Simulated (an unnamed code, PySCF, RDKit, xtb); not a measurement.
# Which structure has the formula CH2AlFSn?, part 2 of 2

Task: start from the formula CH2AlFSn, draw up candidate structures, narrow them down in stages, and characterise the one that lies lowest at 298.15 K.

xtb, the unnamed code and PySCF; isolated molecules. Earlier steps stand in the parts before.

### Step 11. c719 at CCSD(T)/def2-TZVP

Contents of input.yaml:

```yaml
crystal:
  periodic: [false, false, false]
  atoms:
    - {symbol: C, position_ang: [-0.886243, -0.125950, -0.144327]}
    - {symbol: Al, position_ang: [0.977769, 0.035443, 0.169831]}
    - {symbol: F, position_ang: [2.107701, 0.038171, -1.062485]}
    - {symbol: Sn, position_ang: [-2.103833, -0.112967, 1.433954]}
    - {symbol: H, position_ang: [-1.259304, -0.222875, -1.176993]}
    - {symbol: H, position_ang: [1.557248, 0.177379, 1.641608]}
basis:
  gaussian:
    orbitals: def2-TZVP
correlation:
  method: ccsd_t
  frozen_orbitals: {F: 1, H: 0, Sn: 4, C: 1, Al: 5}
```

The run is started by

```sh
dft run input.yaml --threads 2 --pin off --max-ram 4350MiB --events-out events.jsonl --progress --plain --runs-dir runs
```

Output (excerpt; [...] marks lines left out):

```text
Warning: RAYON_NUM_THREADS=2 ignored (pool sized by the plan → 2); use --threads N
Functional definition: HF
  name "HF"
[...]
1214 factors; integrals over basis functions are off by at most 1.3e-3 eV
[...]
mean field -16159.30164295 eV, -593.8433822105 hartree, gradient 2.4e-6 eV, S^2 0.000000; 0 other end points of the search recorded, 0 dependent functions left out; unrestricted orbitals would lower it
11 core orbitals not correlated: weight in the atoms' cores, before any rotation towards them, 1.000 or more for the frozen orbitals, at most 0.000 for the correlated occupied ones
reference -16159.30164295 eV, -593.8433822105 hartree; 15, 15 occupied and 135, 135 virtual orbitals, 1214 factors
second order -21.54985267 eV of doubles, -0.00000000 eV of singles
cycle   1  -20.95130587 eV  change    6.0e-1 eV  update   1.3e-1
[...]
cycle  13  -21.64180074 eV  change   -8.6e-6 eV  update   1.2e-5
perturbative correction -0.83113488 eV, -0.0305436435 hartree
Total energy: -16181.77457857 eV, -594.6692473616 hartree
```

It took 16 s on 2 threads of Intel Xeon 6975P-C (Granite Rapids), shared host; peak memory 1.4 GiB.

For c531ar, c719, c524a the log finds that unrestricted Hartree-Fock orbitals lie lower, a sign to watch the closed-shell reference there.

### Step 12. The ranking

Energies in kcal/mol from c719; G adds the thermal terms to the CCSD(T)/def2-TZVP energy.

```
 label                    SMILES     spin  PBE0-D3(BJ)/def2-SVP  HF/def2-TZVP  MP2/def2-TZVP  CCSD(T)/def2-TZVP    G  share at equilibrium     T1
  c719         [F][AlH][CH]=[Sn]  singlet                   0.0           0.0            0.0                0.0  0.0                62.0 %  0.017
c531ar      [F][AlH]1[CH][Sn]1 ‡  singlet                  -4.5           0.7           -1.4               -1.1  0.3                38.0 %  0.016
 c524a  [F][Al]12[H][CH]1[Sn]2 ‡  singlet                   1.7          17.0            6.1                6.1  8.6               < 0.1 %  0.017
```

‡ marks the bonded skeleton alone, with all bonds drawn single: no Lewis structure was assigned that passes a check against the bond lengths.

Lowest found: c719, `[F][AlH][CH]=[Sn]`, a singlet of point group Cs. Bond lengths: C1–Al2 1.897 Å, Al2–F3 1.672 Å, C1–Sn4 1.993 Å, C1–H5 1.102 Å, Al2–H6 1.588 Å. Angles: C1–Al2–F3 122.8°, Al2–C1–Sn4 117.9°, C1–Al2–H6 121.3°, F3–Al2–H6 115.9°, Al2–C1–H5 119.7°, Sn4–C1–H5 122.4°.

```xyz
6

C    -0.8862   -0.1260   -0.1443
Al    0.9778    0.0354    0.1698
F     2.1077    0.0382   -1.0625
Sn   -2.1038   -0.1130    1.4340
H    -1.2593   -0.2229   -1.1770
H     1.5572    0.1774    1.6416
```

### Step 13. Density, orbitals and dipole (PBE0/def2-TZVPD)

Changes to input.yaml since step 11:

```diff
@@ -11,5 +11,6 @@
   gaussian:
-    orbitals: def2-TZVP
-correlation:
-  method: ccsd_t
-  frozen_orbitals: {F: 1, H: 0, Sn: 4, C: 1, Al: 5}
+    orbitals: def2-TZVPD
+total_charge: 0
+hamiltonian:
+  xc: pbe0
+output: {forces: true, orbitals: {seedname: orbitals}}
```

The run is started by

```sh
dft run input.yaml --threads 2 --pin off --max-ram 4350MiB --events-out events.jsonl --progress --plain --runs-dir runs
```

Output (excerpt; [...] marks lines left out):

```text
Warning: RAYON_NUM_THREADS=2 ignored (pool sized by the plan → 2); use --threads N
Functional definition: PBE0
  name "PBE0"
[...]
1255 factors; their error is unknown
[...]
mean field -16210.69062944 eV, -595.7318926313 hartree, gradient 3.0e-5 eV, S^2 0.000000; 0 other end points of the search recorded, 0 dependent functions left out
[...]
reference -16210.69066999 eV, -595.7318941213 hartree; 26, 26 occupied and 168, 168 virtual orbitals, 1255 factors
[...]
Atom 1 at     0.977769     0.035443     0.169831 Å, force     0.166931    -0.004272    -0.251091 eV/Å
Atom 2 at     2.107701     0.038171    -1.062485 Å, force    -0.266588    -0.000245     0.295638 eV/Å
Atom 3 at    -2.103833    -0.112967     1.433954 Å, force     0.174872    -0.000679    -0.209791 eV/Å
Atom 4 at    -1.259304    -0.222875    -1.176993 Å, force     0.098669     0.027962     0.308241 eV/Å
Atom 5 at     1.557248     0.177379     1.641608 Å, force    -0.011461    -0.003798    -0.043661 eV/Å
Dipole moment:    -0.777769    -0.032707     0.389198 e Å
```

Run time: 3.3 s. Hardware: 2 threads of Intel Xeon 6975P-C (Granite Rapids), shared host.

### Step 14. Frequencies after a tight-binding relaxation (GFN2-xTB)

Contents of start.xyz:

```xyz
6
c719
C     -0.886243    -0.125950    -0.144327
Al     0.977769     0.035443     0.169831
F      2.107701     0.038171    -1.062485
Sn    -2.103833    -0.112967     1.433954
H     -1.259304    -0.222875    -1.176993
H      1.557248     0.177379     1.641608
```

The run is started by

```sh
xtb start.xyz --gfn 2 --ohess tight
```

Output (excerpt; [...] marks lines left out):

```text
[...]
         ::                     SUMMARY                     ::
         :::::::::::::::::::::::::::::::::::::::::::::::::::::
         :: total energy             -11.096616026565 Eh    ::
         :: gradient norm              0.000168970401 Eh/a0 ::
         :: HOMO-LUMO gap              1.906026773910 eV    ::
         ::.................................................::
         :: SCC energy               -11.155397338085 Eh    ::
         :: -> isotropic ES            0.041412645986 Eh    ::
         :: -> anisotropic ES          0.006515392194 Eh    ::
         :: -> anisotropic XC         -0.007082320614 Eh    ::
         :: -> dispersion             -0.003491520160 Eh    ::
         :: repulsion energy           0.058781311520 Eh    ::
         :: add. restraining           0.000000000000 Eh    ::
         :: total charge               0.000000000000 e     ::
         :::::::::::::::::::::::::::::::::::::::::::::::::::::
[...]
          | TOTAL ENERGY              -11.096616026550 Eh   |
          | TOTAL ENTHALPY            -11.068492998604 Eh   |
          | TOTAL FREE ENERGY         -11.108145002890 Eh   |
          | GRADIENT NORM               0.000168990744 Eh/α |
[...]
```

### Step 15. Electronic excitations (TD-PBE0/def2-SVPD)

An in-house driver calls PySCF's response routines at TD-PBE0/def2-SVPD; it has no typed input.

Output:

```text
coarse grid: 29808 points
cycle   1  E = -592.1232367715  dE = -1.964e+01  |g| = 2.880e+00  |ddm| = 1.065e+01
cycle   2  E = -529.4783630282  dE =  6.264e+01  |g| = 8.438e+00  |ddm| = 3.725e+01
cycle   3  E = -595.2290035092  dE = -6.575e+01  |g| = 1.062e+00  |ddm| = 3.699e+01
cycle   4  E = -594.3002508966  dE =  9.288e-01  |g| = 1.798e+00  |ddm| = 2.557e+00
cycle   5  E = -595.4267998673  dE = -1.127e+00  |g| = 4.399e-01  |ddm| = 1.890e+00
cycle   6  E = -595.4320838449  dE = -5.284e-03  |g| = 3.891e-01  |ddm| = 7.715e-01
cycle   7  E = -595.4801786347  dE = -4.809e-02  |g| = 7.405e-02  |ddm| = 3.621e-01
cycle   8  E = -595.4821320177  dE = -1.953e-03  |g| = 2.165e-02  |ddm| = 8.292e-02
cycle   9  E = -595.4823155772  dE = -1.836e-04  |g| = 4.638e-03  |ddm| = 3.954e-02
cycle  10  E = -595.4823232268  dE = -7.650e-06  |g| = 1.780e-03  |ddm| = 7.664e-03
final grid: 59496 points
cycle  11  E = -595.4823977592  dE =  4.726e-06  |g| = 4.143e-03  |ddm| = 6.911e-03
cycle  12  E = -595.4823676603  dE =  3.010e-05  |g| = 1.032e-02  |ddm| = 1.530e-02
cycle  13  E = -595.4824037735  dE = -3.611e-05  |g| = 2.740e-04  |ddm| = 1.075e-02
cycle  14  E = -595.4824038052  dE = -3.173e-08  |g| = 3.728e-05  |ddm| = 4.727e-04
cycle  15  E = -595.4824038056  dE = -4.069e-10  |g| = 1.534e-05  |ddm| = 5.393e-05
converged SCF energy = -595.4824038056

Static polarisability (au): isotropic 85.169, principal 66.963 72.077 116.466

Singlet excitations
state   eV       nm        f      main configurations
  1   2.1511    576.4   0.00031   H->L 1.00
  2   2.9186    424.8   0.01464   H-1->L 0.96
  3   3.7348    332.0   0.01821   H-1->L+1 0.99
  4   3.9432    314.4   0.13903   H->L+1 0.83, H-2->L 0.08
  5   4.7050    263.5   0.03483   H-2->L 0.90
  6   5.3805    230.4   0.00149   H-2->L+1 0.98
  7   5.4927    225.7   0.12673   H->L+3 0.97
  8   5.6148    220.8   0.08205   H->L+2 0.92

Triplet excitations (Tamm-Dancoff, eV): 1.8524 2.1310 2.1926
```

The roots found:

```
excited state  energy (eV)  strength
            1        2.151    0.0003
            2        2.919    0.0146
            3        3.735    0.0182
            4        3.943    0.1390
            5        4.705    0.0348
            6        5.380    0.0015
            7        5.493    0.1267
            8        5.615    0.0820
```

### Step 16. The cation at the same geometry (PBE0/def2-TZVPD)

Changes to input.yaml since step 13:

```diff
@@ -10,7 +10,5 @@
 basis:
-  gaussian:
-    orbitals: def2-TZVPD
-total_charge: 0
-hamiltonian:
-  xc: pbe0
-output: {forces: true, orbitals: {seedname: orbitals}}
+  gaussian: {orbitals: def2-TZVPD}
+total_charge: 1
+magnetization: {spin_polarized: true, initial_magnetization: 1}
+hamiltonian: {xc: pbe0}
```

The run is started by

```sh
dft run input.yaml --threads 2 --pin off --max-ram 4350MiB --events-out events.jsonl --progress --plain --runs-dir runs
```

Output (excerpt; [...] marks lines left out):

```text
Warning: RAYON_NUM_THREADS=2 ignored (pool sized by the plan → 2); use --threads N
Functional definition: PBE0
  name "PBE0"
[...]
1255 factors; their error is unknown
[...]
mean field -16202.41961574 eV, -595.4279384840 hartree, gradient 2.4e-5 eV, S^2 0.753635; 2 other end points of the search recorded, 0 dependent functions left out
reference -16202.41965625 eV, -595.4279399727 hartree; 26, 25 occupied and 168, 169 virtual orbitals, 1255 factors
Total energy: -16202.41965625 eV, -595.4279399727 hartree
```

Run time: 7.5 s. Hardware: 2 threads of Intel Xeon 6975P-C (Granite Rapids), shared host; peak memory 0.6 GiB.

Difference from the parent: 8.27 eV.

### Step 17. The anion at the same geometry (PBE0/def2-TZVPD)

Changes to input.yaml since step 16:

```diff
@@ -11,4 +11,5 @@
   gaussian: {orbitals: def2-TZVPD}
-total_charge: 1
+total_charge: -1
 magnetization: {spin_polarized: true, initial_magnetization: 1}
-hamiltonian: {xc: pbe0}
+hamiltonian: {xc: {name: PBE0}}
+scf: {lower_state_search: "off"}
```

The run is started by

```sh
dft run input.yaml --threads 2 --pin off --max-ram 4350MiB --events-out events.jsonl --progress --plain --runs-dir runs
```

Output (excerpt; [...] marks lines left out):

```text
Warning: RAYON_NUM_THREADS=2 ignored (pool sized by the plan → 2); use --threads N
Functional definition: PBE0
  name "PBE0"
[...]
1255 factors; their error is unknown
[...]
mean field -16212.03562144 eV, -595.7813201756 hartree, gradient 5.7e-6 eV, S^2 0.759278; 0 other end points of the search recorded, 0 dependent functions left out
reference -16212.03566194 eV, -595.7813216638 hartree; 27, 26 occupied and 167, 168 virtual orbitals, 1255 factors
Total energy: -16212.03566194 eV, -595.7813216638 hartree
Checks for a lower state left out: stability, starts, cluster_reference, orbital_swaps, neighbouring_geometries, increment
```

It took 3 s on 2 threads of Intel Xeon 6975P-C (Granite Rapids), shared host; peak memory 0.54 GiB.

Parent less the species with the added electron: 1.34 eV.

### Step 18. The triplet at the same geometry (PBE0/def2-TZVPD)

Changes to input.yaml since step 17:

```diff
@@ -1 +1,3 @@
+basis:
+  gaussian: {orbitals: def2-TZVPD}
 crystal:
@@ -9,7 +11,3 @@
     - {symbol: H, position_ang: [1.557248, 0.177379, 1.641608]}
-basis:
-  gaussian: {orbitals: def2-TZVPD}
-total_charge: -1
-magnetization: {spin_polarized: true, initial_magnetization: 1}
+magnetization: {spin_polarized: true, initial_magnetization: 2}
 hamiltonian: {xc: {name: PBE0}}
-scf: {lower_state_search: "off"}
```

The run is started by

```sh
dft run input.yaml --threads 2 --pin off --max-ram 4350MiB --events-out events.jsonl --progress --plain --runs-dir runs
```

Output (excerpt; [...] marks lines left out):

```text
Warning: RAYON_NUM_THREADS=2 ignored (pool sized by the plan → 2); use --threads N
Functional definition: PBE0
  name "PBE0"
[...]
1255 factors; their error is unknown
[...]
mean field -16209.02988435 eV, -595.6708613747 hartree, gradient 1.9e-5 eV, S^2 2.007252; 4 other end points of the search recorded, 0 dependent functions left out
reference -16209.02992692 eV, -595.6708629392 hartree; 27, 25 occupied and 167, 169 virtual orbitals, 1255 factors
Total energy: -16209.02992692 eV, -595.6708629392 hartree
```

Wall time 14 s (2 threads of Intel Xeon 6975P-C (Granite Rapids), shared host); peak memory 0.86 GiB.

It lies 1.66 eV above the singlet.

### Step 19. Stability of the closed-shell solution (PBE0/def2-SVP)

Contents of input.py:

```python
from pyscf import gto, dft

mol = gto.Mole()
mol.atom = '''
C     -0.886243    -0.125950    -0.144327
Al     0.977769     0.035443     0.169831
F      2.107701     0.038171    -1.062485
Sn    -2.103833    -0.112967     1.433954
H     -1.259304    -0.222875    -1.176993
H      1.557248     0.177379     1.641608
'''
mol.charge = 0
mol.max_memory = 3100
mol.ecp = {'Sn': 'def2-svp'}
mol.verbose = 3
mol.basis = 'def2-svp'
mol.spin = 0
mol.build()

mf = dft.RKS(mol, xc='pbe0')
mf = mf.density_fit(auxbasis='def2-universal-jkfit')
mf.max_cycle = 100
mf.grids.level = 3
mf.kernel()
if not mf.converged:
    mf = mf.newton().run(mf.mo_coeff, mf.mo_occ)

e_tot = mf.e_tot
print('Final energy', e_tot)
mo_i, mo_e, stable_i, stable_e = mf.stability(internal=True, external=True, return_status=True)
print('stable: internal', stable_i, 'external', stable_e)
```

The run is started by

```sh
OMP_NUM_THREADS=2 python input.py
```

Output:

```text
converged SCF energy = -595.467015156038
Final energy -595.467015156038
<class 'pyscf.df.df_jk.DFRKS'> wavefunction is stable in the internal stability analysis
<class 'pyscf.df.df_jk.DFRKS'> wavefunction is stable in the real -> complex stability analysis
<class 'pyscf.df.df_jk.DFRKS'> wavefunction is stable in the RHF/RKS -> UHF/UKS stability analysis
stable: internal True external True
```

### Step 20. Results

This closing draws on all 2 parts.

| quantity | value |
| --- | --- |
| lowest structure found | [F][AlH][CH]=[Sn], singlet, Cs |
| next finalist | [F][AlH]1[CH][Sn]1 ‡, singlet, 0.3 kcal/mol higher in G |
| share at equilibrium, among the finalists | 62.0 % |
| funnel | 64 starts, 40 minima at GFN2-xTB, 12 screening runs, 4 rescued, 5 relaxed, 3 ranked |
| harmonic wavenumbers, lowest and highest (PBE0-D3(BJ)/def2-SVP) | 55 and 3151 cm⁻¹ |
| rotational constants, same geometry | 0.8701, 0.03011, 0.02911 cm⁻¹ |
| dipole moment (PBE0/def2-TZVPD) | 4.18 D |
| HOMO energy (PBE0/def2-TZVPD) | -6.54 eV |
| LUMO energy (PBE0/def2-TZVPD) | -2.98 eV |
| HOMO–LUMO gap (PBE0/def2-TZVPD) | 3.57 eV |
| lowest excitation (TD-PBE0/def2-SVPD) | 2.15 eV (f = 0.000) |
| strongest of the states computed, same level | 3.94 eV (f = 0.139) |
| lowest triplet excitation, same level, Tamm-Dancoff | 1.85 eV |
| vertical ionisation energy | 8.27 eV |
| vertical electron affinity | 1.34 eV |
| vertical triplet less singlet | +1.66 eV |

**Reading.** The search ends on `[F][AlH][CH]=[Sn]`. Its margin of 0.3 kcal/mol is inside the likely error of CCSD(T)/def2-TZVP with harmonic terms (about 2 kcal/mol), so the order of the first two is not settled. The thermal terms turn the order: in electronic energy alone `[F][AlH]1[CH][Sn]1` ‡ is lowest. HF/def2-TZVP already puts its bonding pattern lowest among the structures in one piece; PBE0-D3(BJ)/def2-SVP and MP2/def2-TZVP favour the singlet [F][AlH]1[CH][Sn]1 ‡. Spin-orbit coupling, which matters for elements this heavy, is left out. One minimum inside the window was never screened. The search is not exhaustive (a finite list of starts, one conformer a finalist), so a lower isomer can't be ruled out. Patterns outside the rules of the enumeration were met only by chance. The lowest isomer need not be the one that is made and kept in a bottle, which depends on barriers.

‡ marks the bonded skeleton alone, with all bonds drawn single: no Lewis structure was assigned that passes a check against the bond lengths.
